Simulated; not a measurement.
# LuHf2O2: further runs on a relaxed guess

This session takes a relaxed cell of LuHf2O2 and sets out to compute bands, density of states and charges.

Computed with an electronic-structure code (DFT PBE, scalar-relativistic, plane waves, PAW, unless a step's input says otherwise).

2 further runs of the same task are left out: 1 that didn't finish, 1 set aside as unsound or not needed.

## Step 1: The structure to begin with

The structure is hexagonal, space group P6/mmm (No. 191). The conventional cell has a = 5.776 Å, b = 5.776 Å, c = 3.976 Å, α = 90.00°, β = 90.00°, γ = 120.00°. Lu (site symmetry 6/mmm) is surrounded by 6 Hf at 3.34 Å. Hf (site symmetry -6m2) has 2 O at 1.99 Å as nearest neighbours. Around O (site symmetry -6m2) lie 2 Hf at 1.99 Å.

Structure file:

```
CELL_PARAMETERS angstrom
5.77644 0.00000 0.00000
-2.88822 5.00254 0.00000
0.00000 0.00000 3.97648
ATOMIC_POSITIONS crystal
Lu 0.00000 0.00000 0.50000
Hf 0.33333 0.66667 0.50000
Hf 0.66667 0.33333 0.50000
O 0.33333 0.66667 0.00000
O 0.66667 0.33333 0.00000
```

The cell was relaxed beforehand at this level, from a generated guess; it is a trial structure. At a tolerance of 0.05 Å it has space group P6/mmm (No. 191); it has 22.98 Å³/atom, an uncorrected energy of -1.17 eV/atom over the elements.

## Step 2: Static run: bands, density of states and charges

Input file input.yaml:

```yaml
crystal:
  lattice:
    - [5.7764403437, 0.0, 0.0]
    - [-2.8882201719, 5.0025440811, 0.0]
    - [0.0, 0.0, 3.9764813134]
  atoms:
    - { symbol: Lu, position: [0.0, 0.0, 0.5] }
    - { symbol: Hf, position: [0.3333333333, 0.6666666667, 0.5] }
    - { symbol: Hf, position: [0.6666666667, 0.3333333333, 0.5] }
    - { symbol: O, position: [0.3333333333, 0.6666666667, 0.0] }
    - { symbol: O, position: [0.6666666667, 0.3333333333, 0.0] }
basis:
  ecutwfc: 420
kpoints:
  mp_grid: { grid: [6, 6, 10] }
  band_path:
    path:
      - [[0.0, 0.0, 0.0], [0.5, 0.0, 0.0], [0.33333333, 0.33333333, 0.0], [0.0, 0.0, 0.0], [0.0, 0.0, 0.5], [0.5, 0.0, 0.5], [0.33333333, 0.33333333, 0.5], [0.0, 0.0, 0.5]]
      - [[0.5, 0.0, 0.5], [0.5, 0.0, 0.0]]
      - [[0.33333333, 0.33333333, 0.5], [0.33333333, 0.33333333, 0.0]]
    npoints: 14
hamiltonian:
  xc: pbe
scf:
  occupations: { method: gaussian, width: 0.1 }
  n_extra_bands: 12
output:
  forces: true
  stress: true
  eigenvalues: true
  populations: true
  dos: { projected: true, de: 0.02, nscf_kmesh: { grid: [8, 8, 12] } }
  bader: true
```

The run is started by

```bash
$ dft run input.yaml --threads 1 --pin off --max-ram 2560MiB --backend cpu --events-out ev --progress --plain --runs-dir out
```

The log of the run:

```text
Warning: RAYON_NUM_THREADS=1 ignored (pool sized by the plan → 1); use --threads N
Lu: projections on atomic orbitals take those of the free atom [Kr 4d10] 4f14 5s2 5p6 5d1 6s2, of charge +0.00 (hamiltonian.pseudopotentials.projection_atoms); the dataset's partial waves leave at most 5.1e-5 of an orbital's norm unspanned inside its sphere
scf.n_extra_bands = 12 over 45 filled bands (N_el = 89.0): the run solves 57 bands
Engine: dft, x86_64-unknown-linux-gnu
Pseudopotentials: kind: paw
Pseudopotential: Lu, paw, valence charge 25, recommended cutoff 420 eV (normal), Lu.paw
Pseudopotential: Hf, paw, valence charge 26, recommended cutoff 420 eV (normal), Hf.paw
Pseudopotential: O, paw, valence charge 6, recommended cutoff 420 eV (normal), O.paw
Functional definition: PBE
  parameter kappa = 0.804
  parameter beta = 0.06672455060314922
  exchange = pbe_x(kappa = kappa, mu = beta*pi^2/3)
  correlation = pbe_c(beta = beta)
Crystal: 5 atoms, lattice volume = 114.908 Å³
Basis set: ecut = 420 eV, 2257 PW (Γ), exchange–correlation on 80×80×54 points (8 copies of the dense FFT grid, shifted against one another)
Bands: 57, of which v1, the nominal top of the filled ones, is band 45 counted from 1 (44 counted from 0)
Symmetry: 24 space group operations
Space group: P6/mmm (ITA 191), of the structure as read, at distance tolerance 4.9e-5 Å
k-points: 42 of 360
Non-local potential: Lu, projectors of the file, l = 0: 3, l = 1: 2, l = 2: 2, l = 3: 3
Non-local potential: Hf, projectors of the file, l = 0: 3, l = 1: 2, l = 2: 2, l = 3: 3
Non-local potential: O, projectors of the file, l = 0: 2, l = 1: 2, l = 2: 1
PAW form: soft (Blöchl's): semilocal exchange-correlation on the pseudo side does not see the compensation charge
PAW one-centre angular grid: Lu, 590 points (default); XC on 64 Gauss nodes
PAW one-centre angular grid: Hf, 590 points (default); XC on 64 Gauss nodes
PAW one-centre angular grid: O, 110 points (default); XC on 64 Gauss nodes
Initial density: superposition of atomic densities (neutral atoms: chi_scale 0, normalization atom), corrected by the library's trained network
Initial wavefunctions: pseudopotential atomic-orbital guess
Functional: x = pbe(κ = 0.804, μ = 0.2195149727645171), c = pbe(β = 0.06672455060314922)
SCF iter   1: F=—  HF=-47311.066958 eV  |F-HF|=—  |Δ(HF+E_count)|=         —  Δρ=1.38e-2  dr2=7.25e-1  ethr=1.77e-3  ⟨swp⟩=6.2  Hψ=9270  notcnv=0  defer=1
preconditioner: auto → LDOS  [metal: Δε(μ)=0.026 eV  Ē_g=15.941 eV  σ=0.100 eV  W_gap=0.14  n_scr=32 (ndim 8)  ℏωp=31.6 eV  f_vac=0.085  D(μ)=3.98/eV (n_scr^D=26)  β→1.0]
SCF iter   2: F=—  HF=-47310.971886 eV  |F-HF|=—  |Δ(HF+E_count)|=   9.51e-2  Δρ=5.13e-3  dr2=7.68e-2  ethr=8.15e-4  ⟨swp⟩=2.7  Hψ=4709  notcnv=0  defer=180
SCF iter   3: F=—  HF=-47311.007442 eV  |F-HF|=—  |Δ(HF+E_count)|=   3.56e-2  Δρ=7.89e-3  dr2=7.43e-2  ethr=8.63e-5  ⟨swp⟩=3.0  Hψ=5017  notcnv=0  defer=180
SCF iter   4: F=—  HF=-47310.960835 eV  |F-HF|=—  |Δ(HF+E_count)|=   4.66e-2  Δρ=1.34e-3  dr2=1.58e-3  ethr=8.35e-5  ⟨swp⟩=3.0  Hψ=5019  notcnv=0  defer=176
SCF iter   5: F=—  HF=-47310.961812 eV  |F-HF|=—  |Δ(HF+E_count)|=   9.77e-4  Δρ=1.03e-3  dr2=1.21e-3  ethr=1.77e-6  ⟨swp⟩=3.0  Hψ=5161  notcnv=0  defer=176
SCF iter   6: F=—  HF=-47310.961663 eV  |F-HF|=—  |Δ(HF+E_count)|=   1.49e-4  Δρ=2.32e-4  dr2=3.94e-5  ethr=1.36e-6  ⟨swp⟩=2.0  Hψ=3725  notcnv=0  defer=176
SCF iter   7: F=—  HF=-47310.962369 eV  |F-HF|=—  |Δ(HF+E_count)|=   7.06e-4  Δρ=1.03e-4  dr2=7.21e-6  ethr=4.43e-8  ⟨swp⟩=2.1  Hψ=4074  notcnv=0  defer=176
SCF iter   8: F=—  HF=-47310.962384 eV  |F-HF|=—  |Δ(HF+E_count)|=   1.50e-5  Δρ=2.63e-5  dr2=8.03e-7  ethr=8.10e-9  ⟨swp⟩=2.0  Hψ=4020  notcnv=0  defer=176
SCF iter   9: F=—  HF=-47310.962384 eV  |F-HF|=—  |Δ(HF+E_count)|=   3.06e-7  Δρ=1.27e-5  dr2=8.53e-8  ethr=1.12e-10  ⟨swp⟩=12.3  Hψ=16442  notcnv=0
SCF iter  10: F=-47310.962384 eV  HF=-47310.962384 eV  |F-HF|=4.06e-9  |Δ(HF+E_count)|=   1.42e-7  Δρ=3.60e-6  dr2=8.80e-9  ethr=9.59e-11  ⟨swp⟩=5.8  Hψ=10142  notcnv=0
SCF 1 converged in 10 iterations: F = -47310.962384 eV  dr2 = 8.80e-9
NSCF: frozen V_eff on 129 k-points
NSCF: frozen V_eff on 70 k-points
SCF converged after 10 iterations
Free energy (F): -47310.962384 eV
Harris-Foulkes:  -47310.962384 eV  (|F-HF|=4.06e-9)
Internal energy: -47310.945783 eV  (E = F + TS)
E sigma→0 (E₀):  -47310.954083 eV
Entropy (-TS):   -0.016601 eV (-3.320 meV/atom)
Fermi energy:    11.778857 eV
--- Per-component energies (eV) ---
  E_band       = -419.407272
  E_kinetic    = 1606.396321
  E_local      = -21015.306271  (includes V_loc(G=0)·N_el)
  E_nonlocal   = -1812.039245
  E_hartree    = 9324.657065
  E_xc         = -960.874267
  E_vxc        = -971.948015  (∫ρ·V_xc dr)
  E_paw        = -21546.741996  (= ΣΔE_a)
  E_vpaw       = 3124.168897  (= ΣTr[D̂ρ^β])
  E_aug_tail   = 0.004874  (compensation charges beyond the density's cutoff)
  E_ewald      = -12907.042265
  E_smearing   = -0.016601  (= −TS)
  E_closure    = 0.000000  (closes the sum)
  Σ components = -47310.962384   (vs F -47310.962384, Δ=0.00e0)
--- Forces (eV/Å), atoms counted from 1 ---
  atom   1  Lu     0.00000000     0.00000000     0.00000000
  atom   2  Hf     0.00000000     0.00000000     0.00000000
  atom   3  Hf    -0.00000000    -0.00000000     0.00000000
  atom   4  O      0.00000000    -0.00000000     0.00000000
  atom   5  O     -0.00000000     0.00000000     0.00000000
  max |Σ_I F_I| component: 4.63e-18 eV/Å
--- Stress (GPa, compression-positive) ---
       -0.002772      -0.000000       0.000000
       -0.000000      -0.002772       0.000000
        0.000000       0.000000      -0.025642
  P = ⅓ Tr σ = -0.0104 GPa (-0.104 kbar)
--- Band table (eV; the first three rows and the last of 42) ---
  k-point 0: bands = ["-50.4843", "-50.4693", "-45.6104", "-19.2861", "-19.2861", "-19.2266", "-19.1911", "-19.1234", "-19.1234", "-16.3835", "-16.1859", "-16.1859", "-7.1127", "-6.9217", "-0.4780", "-0.4745", "-0.4485", "-0.4476", "-0.4020", "-0.4020", "-0.3983", "-0.3979", "-0.3979", "-0.3893", "-0.3623", "-0.3623", "-0.3514", "-0.3514", "5.6238", "5.6238", "5.6317", "5.6570", "5.6570", "5.7250", "5.7317", "6.8058", "7.7693", "7.7693", "8.5345", "8.5345", "8.8573", "9.0759", "11.2110", "11.7500", "11.7500", "12.3634", "12.3634", "13.1746", "13.1746", "13.2162", "13.2162", "13.4398", "13.4398", "15.8237", "15.8237", "16.3600", "16.9158"]
  k-point 1: bands = ["-50.4842", "-50.4692", "-45.6103", "-19.2853", "-19.2853", "-19.2481", "-19.2119", "-19.1227", "-19.1227", "-16.3887", "-16.1854", "-16.1854", "-6.9972", "-6.8089", "-0.4780", "-0.4745", "-0.4485", "-0.4476", "-0.4021", "-0.4021", "-0.3980", "-0.3980", "-0.3885", "-0.3782", "-0.3602", "-0.3602", "-0.3495", "-0.3495", "5.6247", "5.6247", "5.6299", "5.6562", "5.6562", "5.7250", "5.7317", "6.8531", "7.6671", "7.6671", "8.4349", "8.4349", "8.4551", "8.6539", "11.3166", "11.7449", "11.7449", "12.2324", "12.2324", "13.2095", "13.2095", "13.4820", "13.4820", "13.5561", "13.5561", "15.8566", "15.8566", "16.4146", "16.9303"]
  k-point 2: bands = ["-50.4839", "-50.4689", "-45.6100", "-19.3035", "-19.2834", "-19.2834", "-19.2653", "-19.1211", "-19.1211", "-16.4022", "-16.1843", "-16.1843", "-6.6836", "-6.5028", "-0.4780", "-0.4744", "-0.4485", "-0.4475", "-0.4024", "-0.4024", "-0.3983", "-0.3983", "-0.3579", "-0.3547", "-0.3547", "-0.3443", "-0.3443", "-0.3440", "5.6253", "5.6271", "5.6271", "5.6540", "5.6540", "5.7251", "5.7318", "6.8905", "7.4206", "7.4206", "7.5806", "7.6427", "8.1932", "8.1932", "11.6042", "11.7599", "11.7599", "12.0972", "12.0972", "13.2422", "13.2422", "13.4558", "13.4558", "14.2937", "14.2937", "16.1116", "16.1116", "16.5261", "16.5682"]
  k-point 41: bands = ["-50.4757", "-50.4757", "-45.6093", "-19.4215", "-19.4215", "-19.2978", "-19.1993", "-19.1993", "-19.0912", "-16.4380", "-16.1834", "-16.1834", "-5.6864", "-5.6864", "-0.4629", "-0.4629", "-0.4614", "-0.4614", "-0.4071", "-0.4010", "-0.4010", "-0.3946", "-0.3412", "-0.3349", "-0.3349", "-0.3294", "-0.2043", "-0.2043", "5.1557", "5.1557", "5.6118", "5.6328", "5.6328", "5.6543", "5.6543", "5.7272", "5.7276", "6.5700", "7.1917", "7.1917", "7.9985", "9.7426", "9.7747", "9.7747", "12.3578", "12.4659", "12.4659", "12.7872", "12.7872", "13.4967", "15.4931", "15.6474", "15.9378", "15.9378", "16.2517", "16.8160", "16.8160"]
--- Löwdin populations: 5 sites ---
  site symbol       q [e]
     0     Lu     24.6714
     1     Hf     25.4434
     2     Hf     25.4434
     3      O      6.6291
     4      O      6.6291
  spilling = 0.002063 (of n_electrons = 89.000000)
--- Bader charges: 5 sites ---
  site symbol  charge [e]  shift [e]
     0     Lu      0.6469     0.0000
     1     Hf      0.9642     0.0034
     2     Hf      0.9642     0.0034
     3      O     -1.2877     0.0034
     4      O     -1.2877     0.0034
  estimated error of the sums over rays = 2.9e-4 e
```

Wall time 2.7 min (1 thread of Intel Xeon Platinum 8259CL at 2.50GHz (Skylake/Cascade Lake), shared host); peak memory 0.78 GiB.

Per atom:

```tsv
atom	Löwdin electrons	Bader charge (e)	Bader volume (Å³)
Lu1	24.67	+0.65	32.6
Hf2	25.44	+0.96	23.8
Hf3	25.44	+0.96	23.8
O4	6.63	-1.29	17.4
O5	6.63	-1.29	17.4
```

The Löwdin counts miss 0.18 of the 89 electrons, which the atomic orbitals do not span, so they are no charges.

From bands.tsv, the levels nearest the Fermi level at the path's corners, in eV from the Fermi level:

| point | band 42 | band 43 | band 44 | band 45 | band 46 | band 47 | band 48 | band 49 |
| --- | --- | --- | --- | --- | --- | --- | --- | --- |
| Γ | -2.70 | -0.57 | -0.03 | -0.03 | 0.58 | 0.58 | 1.40 | 1.40 |
| M | -2.26 | -2.11 | -1.83 | -0.19 | 0.04 | 0.18 | 0.64 | 1.42 |
| K | -2.35 | -2.09 | -2.09 | -0.17 | 0.54 | 0.54 | 0.99 | 1.11 |
| Γ | -2.70 | -0.57 | -0.03 | -0.03 | 0.58 | 0.58 | 1.40 | 1.40 |
| A | -4.12 | 0.17 | 0.17 | 0.26 | 0.26 | 0.57 | 1.16 | 1.16 |
| L | -2.16 | -2.12 | -1.80 | 0.07 | 0.26 | 0.71 | 1.25 | 1.67 |
| H | -2.04 | -2.00 | -2.00 | 0.58 | 0.69 | 0.69 | 1.01 | 1.01 |
| A | -4.12 | 0.17 | 0.17 | 0.26 | 0.26 | 0.57 | 1.16 | 1.16 |
| L | -2.16 | -2.12 | -1.80 | 0.07 | 0.26 | 0.71 | 1.25 | 1.67 |
| M | -2.26 | -2.11 | -1.83 | -0.19 | 0.04 | 0.18 | 0.64 | 1.42 |
| H | -2.04 | -2.00 | -2.00 | 0.58 | 0.69 | 0.69 | 1.01 | 1.01 |
| K | -2.35 | -2.09 | -2.09 | -0.17 | 0.54 | 0.54 | 0.99 | 1.11 |

States per cell in windows of 1 eV, from dos.tsv and pdos.tsv (zero at the Fermi level):

```
from  to  total  Lu 5d  Lu 4f  Hf 5d  O 2p
  -6  -5   2.89   0.01   1.58   0.24  0.92
  -5  -4   5.55   0.13   0.00   1.02  3.63
  -4  -3   4.39   0.10   0.00   0.55  3.28
  -3  -2   2.25   0.16   0.00   0.59  0.82
  -2  -1   2.48   0.54   0.00   1.20  0.13
  -1   0   1.98   0.61   0.00   1.08  0.06
   0   1   5.66   2.16   0.00   2.46  0.11
   1   2   5.96   2.85   0.00   1.71  0.41
   2   3   2.24   0.51   0.00   1.54  0.10
   3   4   4.29   1.20   0.00   2.51  0.29
```

The solved bands begin to run out at 4.1 eV, so nothing above is shown.

Below -6 eV lie 69 or so more states.

## Step 3: Summary of results

| quantity | value |
| --- | --- |
| gap | none (metal) |
| states at the Fermi level | 3.28 per eV per cell |
| Bader charges | Lu +0.65, Hf +0.96, O -1.29 e |

What this shows: Bands cross the Fermi level: a metal at this level of theory. Of the projected weight within 0.25 eV of the Fermi level, the largest part is Hf 5d (55 %) and Lu 5d (34 %). Bader charges reach 1.3 e, so charge transfer in this metal is strong. These runs have no spin-orbit coupling; with Hf, Lu it would split and shift bands. Spin polarisation is off in the runs that give these values; a magnetic solution could lie lower.
